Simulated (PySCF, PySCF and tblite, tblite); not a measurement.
# C₆H₁₃Ga: a path driven as a shift of bonds, and NMR exchange, part 2 of 2

PySCF and tblite. Atoms count from 0.

## 9. Shieldings, saddle of leg 1: PBE0/pcSseg-1

What the job is given:

```
{"job": {"kind": "nmr", "xc": "PBE0", "basis": "pcSseg-1", "pop": false}, "charge": 0, "multiplicity": 1}
C     -0.778787    -1.290642    -0.688673
C     -1.358579    -0.093198    -0.208700
C     -2.095312    -0.117617     1.089838
C     -0.944161     1.151193    -0.750845
Ga     0.888114     0.076951    -0.140145
C      2.163507     0.110393    -1.723285
C      1.380420     0.132513     1.832475
H     -1.131425    -2.216847    -0.247928
H     -0.650965    -1.362618    -1.768091
H     -3.146783    -0.331458     0.890473
H     -2.035234     0.843497     1.599743
H     -1.712020    -0.904468     1.741038
H     -0.834425     1.182679    -1.834776
H     -1.430233     2.038818    -0.360056
H      2.872266    -0.718717    -1.663408
H      1.617616     0.032233    -2.665162
H      2.739581     1.038581    -1.732768
H      2.328022     0.660570     1.966414
H      0.621391     0.643682     2.428183
H      1.507007    -0.875543     2.235670
```

The log of the run:

```text
coarse grid: 70632 points
cycle   1  E = -2160.3722963719  dE = -8.443e-02  |g| = 1.084e+00  |ddm| = 3.966e+00
cycle   2  E = -2160.3011661106  dE =  7.113e-02  |g| = 1.272e+00  |ddm| = 1.320e+00
cycle   3  E = -2160.5127631895  dE = -2.116e-01  |g| = 8.183e-02  |ddm| = 8.022e-01
cycle   4  E = -2160.5132800893  dE = -5.169e-04  |g| = 3.913e-02  |ddm| = 8.663e-02
cycle   5  E = -2160.5136337638  dE = -3.537e-04  |g| = 3.390e-03  |ddm| = 3.595e-02
cycle   6  E = -2160.5136358589  dE = -2.095e-06  |g| = 2.044e-03  |ddm| = 5.560e-03
final grid: 150376 points
cycle   7  E = -2160.5136968380  dE =  1.179e-06  |g| = 3.032e-03  |ddm| = 5.815e-03
cycle   8  E = -2160.5136932658  dE =  3.572e-06  |g| = 4.769e-03  |ddm| = 7.641e-03
cycle   9  E = -2160.5136992705  dE = -6.005e-06  |g| = 2.885e-04  |ddm| = 4.784e-03
cycle  10  E = -2160.5136992917  dE = -2.118e-08  |g| = 5.134e-05  |ddm| = 3.036e-04
cycle  11  E = -2160.5136992923  dE = -5.593e-10  |g| = 7.639e-06  |ddm| = 5.301e-05
converged SCF energy = -2160.5136992923

GIAO shielding tensors (ppm)
atom      isotropic    diamagn.    paramagn.     s11        s22        s33       span
  0 C      122.536     255.005    -132.469     66.976    144.210    156.421     89.445
  1 C        0.552     262.617    -262.064   -105.976    -61.235    168.868    274.844
  2 C      157.172     250.138     -92.967    138.816    147.008    185.692     46.876
  3 C      123.682     255.182    -131.500     72.206    144.551    154.289     82.083
  4 Ga    1671.963    2640.644    -968.680   1286.624   1372.438   2356.828   1070.204
  5 C      190.631     252.559     -61.927    176.039    187.360    208.494     32.454
  6 C      200.019     253.628     -53.609    193.576    196.938    209.542     15.966
  7 H       28.289      33.326      -5.037     24.915     26.298     33.655      8.740
  8 H       28.610      33.116      -4.506     23.696     25.972     36.162     12.466
  9 H       29.234      28.290       0.944     25.477     26.132     36.093     10.616
 10 H       29.892      31.706      -1.815     26.229     28.592     34.854      8.625
 11 H       29.767      31.833      -2.065     26.111     29.043     34.148      8.036
 12 H       28.666      33.047      -4.381     23.690     26.100     36.207     12.516
 13 H       28.313      33.276      -4.963     24.883     26.284     33.774      8.891
 14 H       31.158      30.045       1.114     26.003     28.353     39.120     13.117
 15 H       32.258      31.917       0.341     26.217     29.548     41.007     14.790
 16 H       31.169      30.022       1.147     26.000     28.319     39.188     13.188
 17 H       31.973      30.288       1.686     26.321     29.072     40.527     14.206
 18 H       32.212      32.713      -0.502     25.654     30.765     40.217     14.563
 19 H       31.823      31.266       0.558     26.304     28.857     40.309     14.005
```

It took 34 s on 1 thread of AMD EPYC 7R43, shared host; peak memory 0.99 GiB.

In short: HOMO -6.48 eV, LUMO -0.69 eV; dipole 1.51 D.

## 10. Kinetics and line shapes

What the job is given:

```
{"job": {"smiles": "C=C(C)[CH2][Ga]([CH3])[CH3]", "charge": 0, "mult": 1, "motion": "shift", "what": "1,3-shift of an allyl metalloid", "atoms": [4, 3, 0], "drives": [{"terms": [["d", [4, 3], 1], ["d", [4, 0], -1]], "neg": true, "n": 14}], "study": "path", "level": {"kind": "nmr", "xc": "PBE0", "basis": "pcSseg-1"}, "fields": [80, 90, 300], "first": 4, "seed": 158, "kind": "path"}, "charge": 0, "multiplicity": 1}
C     -1.947173    -1.819142     0.210141
C     -1.616760    -0.558384    -0.049554
C     -1.978901     0.565010     0.875491
C     -0.811706    -0.154951    -1.228997
Ga     1.118668     0.267826    -0.577293
C      2.334248     1.436448    -1.753015
C      1.791170    -0.489613     1.201405
H     -2.510065    -2.091736     1.087197
H     -1.682146    -2.622118    -0.458234
H     -2.632116     1.278703     0.372971
H     -1.064543     1.098767     1.168366
H     -2.479459     0.202557     1.769809
H     -0.793614    -0.944096    -1.987541
H     -1.217466     0.751594    -1.694028
H      3.385509     1.168733    -1.616693
H      2.089112     1.329521    -2.813535
H      2.230087     2.495024    -1.498058
H      2.110130     0.309722     1.876465
H      1.015110    -1.071953     1.703583
H      2.654766    -1.141234     1.042455
```

The log of the run:

```text
stationary points (kcal/mol above the start)
  n  kind          group   xTB      DFT    lowest mode
  0  minimum      C1       0.00     0.00      25.3
  1  saddle       C1       8.32     2.35    -168.1
  2  minimum      C1       0.00     0.00      25.4

GFN2-xTB energies: T/K, barrier G, reaction G (kcal/mol), k forward, k back (1/s)
 150.00     8.70     0.01      0.667      0.682
 200.00     8.90     0.01        785        804
 250.00     9.11     0.01   5.72e+04   5.86e+04
 298.15     9.30     0.01   9.41e+05   9.65e+05
 350.00     9.52     0.02   8.32e+06   8.53e+06
 400.00     9.72     0.02   4.07e+07   4.17e+07
 500.00    10.13     0.03   3.91e+08   4.01e+08

PBE0/pcSseg-1 + D3(BJ) energies: T/K, barrier G, reaction G (kcal/mol), k forward, k back (1/s)
 150.00     2.73     0.01   3.32e+08   3.39e+08
 200.00     2.93     0.01   2.62e+09   2.68e+09
 250.00     3.14     0.01   9.45e+09   9.67e+09
 298.15     3.33     0.01   2.23e+10   2.29e+10
 350.00     3.55     0.02   4.44e+10   4.55e+10
 400.00     3.75     0.02   7.42e+10   7.61e+10
 500.00     4.16     0.03   1.59e+11   1.63e+11
```

Barriers by level (kcal/mol; entropies in cal/(mol K)). Zero-point and thermal terms come from xTB in every row. ΔG‡ leaves symmetry out; the rate counts one path; effective ΔG‡, where given, is the barrier that would give that rate by Eyring's equation alone:

```tsv
level	ΔE‡	with zero-point	ΔH‡	ΔS‡	ΔG‡ (298 K)	ΔE of reaction	k at 298 K (1/s)	effective ΔG‡
GFN2-xTB	8.32	8.18	7.43	-6.3	9.30	0.00	9.4e+05	9.30
PBE0/pcSseg-1 + D3(BJ)	2.35	2.21	1.46	-6.3	3.33	0.00	2.2e+10	3.33
```

Sites that the driver pairs across this motion, and where their lines would merge (no couplings; faster rotations or exchange between molecules can average them sooner):

```tsv
nucleus	sites: shielding (ppm)	proton frequency (MHz)	spread (Hz)	coalescence (K)	lines at 298 K
13C	C0: 75.9; C3: 144.9	80	1389	60	1
13C	C0: 75.9; C3: 144.9	90	1563	61	1
13C	C0: 75.9; C3: 144.9	300	5210	65	1
1H	H7: 26.78; H13: 29.50	80	218	55	1
1H	H7: 26.78; H13: 29.50	90	246	56	1
1H	H7: 26.78; H13: 29.50	300	818	59	1
1H	H8: 26.84; H12: 29.43	80	207	55	1
1H	H8: 26.84; H12: 29.43	90	233	55	1
1H	H8: 26.84; H12: 29.43	300	775	59	1
```

## 11. Shieldings, start: PBE0/pcSseg-1 in cyclohexane

What the job is given:

```
{"job": {"kind": "nmr", "xc": "PBE0", "basis": "pcSseg-1", "solvent": "cyclohexane", "pop": false}, "charge": 0, "multiplicity": 1}
C     -1.947173    -1.819142     0.210141
C     -1.616760    -0.558384    -0.049554
C     -1.978901     0.565010     0.875491
C     -0.811706    -0.154951    -1.228997
Ga     1.118668     0.267826    -0.577293
C      2.334248     1.436448    -1.753015
C      1.791170    -0.489613     1.201405
H     -2.510065    -2.091736     1.087197
H     -1.682146    -2.622118    -0.458234
H     -2.632116     1.278703     0.372971
H     -1.064543     1.098767     1.168366
H     -2.479459     0.202557     1.769809
H     -0.793614    -0.944096    -1.987541
H     -1.217466     0.751594    -1.694028
H      3.385509     1.168733    -1.616693
H      2.089112     1.329521    -2.813535
H      2.230087     2.495024    -1.498058
H      2.110130     0.309722     1.876465
H      1.015110    -1.071953     1.703583
H      2.654766    -1.141234     1.042455
```

The log of the run:

```text
coarse grid: 70632 points
cycle   1  E = -2160.3679294514  dE = -2.496e-01  |g| = 1.097e+00  |ddm| = 3.948e+00
cycle   2  E = -2160.2911670367  dE =  7.676e-02  |g| = 1.296e+00  |ddm| = 1.449e+00
cycle   3  E = -2160.5193332783  dE = -2.282e-01  |g| = 8.068e-02  |ddm| = 8.805e-01
cycle   4  E = -2160.5197576357  dE = -4.244e-04  |g| = 3.713e-02  |ddm| = 6.808e-02
cycle   5  E = -2160.5200659351  dE = -3.083e-04  |g| = 3.879e-03  |ddm| = 3.042e-02
cycle   6  E = -2160.5200675819  dE = -1.647e-06  |g| = 3.002e-03  |ddm| = 5.866e-03
final grid: 150376 points
cycle   7  E = -2160.5200709005  dE =  4.342e-06  |g| = 5.137e-03  |ddm| = 6.860e-03
cycle   8  E = -2160.5200574239  dE =  1.348e-05  |g| = 8.892e-03  |ddm| = 1.136e-02
cycle   9  E = -2160.5200776113  dE = -2.019e-05  |g| = 1.644e-04  |ddm| = 7.252e-03
cycle  10  E = -2160.5200776179  dE = -6.629e-09  |g| = 2.118e-05  |ddm| = 1.453e-04
cycle  11  E = -2160.5200776180  dE = -7.822e-11  |g| = 4.497e-06  |ddm| = 1.872e-05
converged SCF energy = -2160.5200776180

GIAO shielding tensors (ppm)
atom      isotropic    diamagn.    paramagn.     s11        s22        s33       span
  0 C       77.367     252.634    -175.267    -21.312    110.004    143.409    164.721
  1 C       30.377     262.166    -231.789    -93.357     19.879    164.609    257.965
  2 C      156.439     249.083     -92.644    138.047    145.821    185.449     47.403
  3 C      145.481     253.600    -108.119    122.212    140.901    173.331     51.119
  4 Ga    1061.525    2639.295   -1577.770    923.234    997.186   1264.155    340.921
  5 C      183.070     252.376     -69.306    164.388    187.900    196.923     32.535
  6 C      189.422     254.436     -65.014    166.123    196.336    205.807     39.684
  7 H       26.798      31.343      -4.545     23.537     25.620     31.238      7.701
  8 H       26.864      32.463      -5.599     23.566     25.406     31.619      8.052
  9 H       29.683      29.498       0.186     26.105     27.590     35.355      9.249
 10 H       30.272      32.626      -2.354     26.257     31.543     33.016      6.759
 11 H       29.720      30.890      -1.171     26.147     27.702     35.310      9.163
 12 H       29.402      33.187      -3.785     25.282     28.781     34.143      8.861
 13 H       29.485      32.751      -3.267     25.869     28.998     33.587      7.718
 14 H       31.128      29.270       1.858     26.247     28.880     38.257     12.010
 15 H       31.147      30.246       0.901     26.414     28.996     38.030     11.616
 16 H       31.454      30.245       1.208     27.338     28.284     38.739     11.401
 17 H       31.592      30.935       0.658     27.623     28.028     39.126     11.503
 18 H       30.688      33.483      -2.794     24.686     30.402     36.977     12.291
 19 H       31.665      30.283       1.383     27.170     28.131     39.696     12.526
```

Wall time 33 s (1 thread of AMD EPYC 7R43, shared host); peak memory 1.1 GiB.

Key values: HOMO -6.27 eV, LUMO -0.72 eV; dipole 0.90 D.

## 12. Single-point energy, saddle of leg 1: PBE0/pcSseg-1 in cyclohexane

What the job is given:

```
{"job": {"kind": "sp", "xc": "PBE0", "basis": "pcSseg-1", "solvent": "cyclohexane", "pop": false}, "charge": 0, "multiplicity": 1}
C     -0.778787    -1.290642    -0.688673
C     -1.358579    -0.093198    -0.208700
C     -2.095312    -0.117617     1.089838
C     -0.944161     1.151193    -0.750845
Ga     0.888114     0.076951    -0.140145
C      2.163507     0.110393    -1.723285
C      1.380420     0.132513     1.832475
H     -1.131425    -2.216847    -0.247928
H     -0.650965    -1.362618    -1.768091
H     -3.146783    -0.331458     0.890473
H     -2.035234     0.843497     1.599743
H     -1.712020    -0.904468     1.741038
H     -0.834425     1.182679    -1.834776
H     -1.430233     2.038818    -0.360056
H      2.872266    -0.718717    -1.663408
H      1.617616     0.032233    -2.665162
H      2.739581     1.038581    -1.732768
H      2.328022     0.660570     1.966414
H      0.621391     0.643682     2.428183
H      1.507007    -0.875543     2.235670
```

The log of the run:

```text
coarse grid: 70632 points
cycle   1  E = -2160.3746006554  dE = -8.633e-02  |g| = 1.083e+00  |ddm| = 3.967e+00
cycle   2  E = -2160.3044384279  dE =  7.016e-02  |g| = 1.271e+00  |ddm| = 1.303e+00
cycle   3  E = -2160.5141533756  dE = -2.097e-01  |g| = 8.139e-02  |ddm| = 7.955e-01
cycle   4  E = -2160.5146431040  dE = -4.897e-04  |g| = 3.820e-02  |ddm| = 8.115e-02
cycle   5  E = -2160.5149754038  dE = -3.323e-04  |g| = 3.114e-03  |ddm| = 3.347e-02
cycle   6  E = -2160.5149772762  dE = -1.872e-06  |g| = 1.710e-03  |ddm| = 4.885e-03
final grid: 150376 points
cycle   7  E = -2160.5150385703  dE =  5.384e-07  |g| = 2.371e-03  |ddm| = 4.878e-03
cycle   8  E = -2160.5150368771  dE =  1.693e-06  |g| = 3.506e-03  |ddm| = 5.372e-03
cycle   9  E = -2160.5150400257  dE = -3.149e-06  |g| = 2.193e-04  |ddm| = 3.276e-03
cycle  10  E = -2160.5150400374  dE = -1.165e-08  |g| = 3.850e-05  |ddm| = 2.174e-04
cycle  11  E = -2160.5150400377  dE = -3.165e-10  |g| = 6.810e-06  |ddm| = 4.121e-05
converged SCF energy = -2160.5150400377
```

Run time: 18 s. Hardware: 1 thread of AMD EPYC 7R43, shared host; peak memory 1 GiB.

In short: HOMO -6.44 eV, LUMO -0.63 eV; dipole 1.69 D.

## 13. Second level: PBE0/pcSseg-1 + D3(BJ), IEF-PCM cyclohexane

The job, as its differences from that of step 10:

```diff
@@ -1,2 +1,2 @@
-{"job": {"smiles": "C=C(C)[CH2][Ga]([CH3])[CH3]", "charge": 0, "mult": 1, "motion": "shift", "what": "1,3-shift of an allyl metalloid", "atoms": [4, 3, 0], "drives": [{"terms": [["d", [4, 3], 1], ["d", [4, 0], -1]], "neg": true, "n": 14}], "study": "path", "level": {"kind": "nmr", "xc": "PBE0", "basis": "pcSseg-1"}, "fields": [80, 90, 300], "first": 4, "seed": 158, "kind": "path"}, "charge": 0, "multiplicity": 1}
+{"job": {"smiles": "C=C(C)[CH2][Ga]([CH3])[CH3]", "charge": 0, "mult": 1, "motion": "shift", "what": "1,3-shift of an allyl metalloid", "atoms": [4, 3, 0], "drives": [{"terms": [["d", [4, 3], 1], ["d", [4, 0], -1]], "neg": true, "n": 14}], "study": "path", "level": {"kind": "nmr", "xc": "PBE0", "basis": "pcSseg-1", "wide": true, "solvent": "cyclohexane"}, "fields": [80, 90, 300], "first": 4, "seed": 158, "kind": "pathvar"}, "charge": 0, "multiplicity": 1}
 C     -1.947173    -1.819142     0.210141
```

The log of the run:

```text
stationary points (kcal/mol above the start)
  n  kind          group   xTB      DFT    lowest mode
  0  minimum      C1       0.00     0.00      25.3
  1  saddle       C1       8.32     2.77    -168.1
  2  minimum      C1       0.00     0.00      25.4

GFN2-xTB energies: T/K, barrier G, reaction G (kcal/mol), k forward, k back (1/s)
 150.00     8.70     0.01      0.667      0.682
 200.00     8.90     0.01        785        804
 250.00     9.11     0.01   5.72e+04   5.86e+04
 298.15     9.30     0.01   9.41e+05   9.65e+05
 350.00     9.52     0.02   8.32e+06   8.53e+06
 400.00     9.72     0.02   4.07e+07   4.17e+07
 500.00    10.13     0.03   3.91e+08   4.01e+08

PBE0/pcSseg-1 + D3(BJ) energies: T/K, barrier G, reaction G (kcal/mol), k forward, k back (1/s)
 150.00     2.73     0.01   3.32e+08   3.39e+08
 200.00     2.93     0.01   2.62e+09   2.68e+09
 250.00     3.14     0.01   9.45e+09   9.67e+09
 298.15     3.33     0.01   2.23e+10   2.29e+10
 350.00     3.55     0.02   4.44e+10   4.55e+10
 400.00     3.75     0.02   7.42e+10   7.61e+10
 500.00     4.16     0.03   1.59e+11   1.63e+11

PBE0/pcSseg-1 + D3(BJ), IEF-PCM cyclohexane energies: T/K, barrier G, reaction G (kcal/mol), k forward, k back (1/s)
 150.00     3.15     0.01   8.13e+07   8.31e+07
 200.00     3.35     0.01   9.11e+08   9.32e+08
 250.00     3.56     0.01   4.06e+09   4.16e+09
 298.15     3.75     0.01    1.1e+10   1.13e+10
 350.00     3.97     0.02   2.43e+10   2.49e+10
 400.00     4.17     0.02   4.38e+10   4.49e+10
 500.00     4.58     0.03   1.04e+11   1.07e+11
```

Barriers by level (kcal/mol; entropies in cal/(mol K)). Zero-point and thermal terms come from xTB in every row. ΔG‡ leaves symmetry out; the rate counts one path; effective ΔG‡, where given, is the barrier that would give that rate by Eyring's equation alone:

```tsv
level	ΔE‡	with zero-point	ΔH‡	ΔS‡	ΔG‡ (298 K)	ΔE of reaction	k at 298 K (1/s)	effective ΔG‡
GFN2-xTB	8.32	8.18	7.43	-6.3	9.30	0.00	9.4e+05	9.30
PBE0/pcSseg-1 + D3(BJ)	2.35	2.21	1.46	-6.3	3.33	0.00	2.2e+10	3.33
PBE0/pcSseg-1 + D3(BJ), IEF-PCM cyclohexane	2.77	2.63	1.88	-6.3	3.75	0.00	1.1e+10	3.75
```

## 14. What came out

What follows sums up all 2 parts.

| quantity | value |
| --- | --- |
| barrier (PBE0/pcSseg-1 + D3(BJ)) | ΔE‡ 2.4, ΔG‡(298 K) 3.3 kcal/mol |
| barrier (GFN2-xTB) | ΔE‡ 8.3 kcal/mol |
| rate at 298 K | 2.2e+10 s⁻¹ |
| end of the path | the start, renumbered or mirrored |
| coalescence of 13C C0 | 65 K at 300 MHz |
| stages that failed or stayed incomplete | 1 |

**Reading.** DFT puts the top 2.4 kcal/mol above the start (xTB: 8.3); the rate from the DFT barrier is 2.2e+10 s⁻¹ at 298 K. An error of 1.4 kcal/mol changes that rate tenfold. The 13C lines of C0 and its partners, 5210 Hz apart at 300 MHz, merge at 65 K, so by this path alone the exchange at 298 K is fast for them; other paths were not followed. It was not proven that each saddle links the two ends. PBE0/pcSseg-1 + D3(BJ), IEF-PCM cyclohexane moves the barrier from 2.4 to 2.8 kcal/mol.
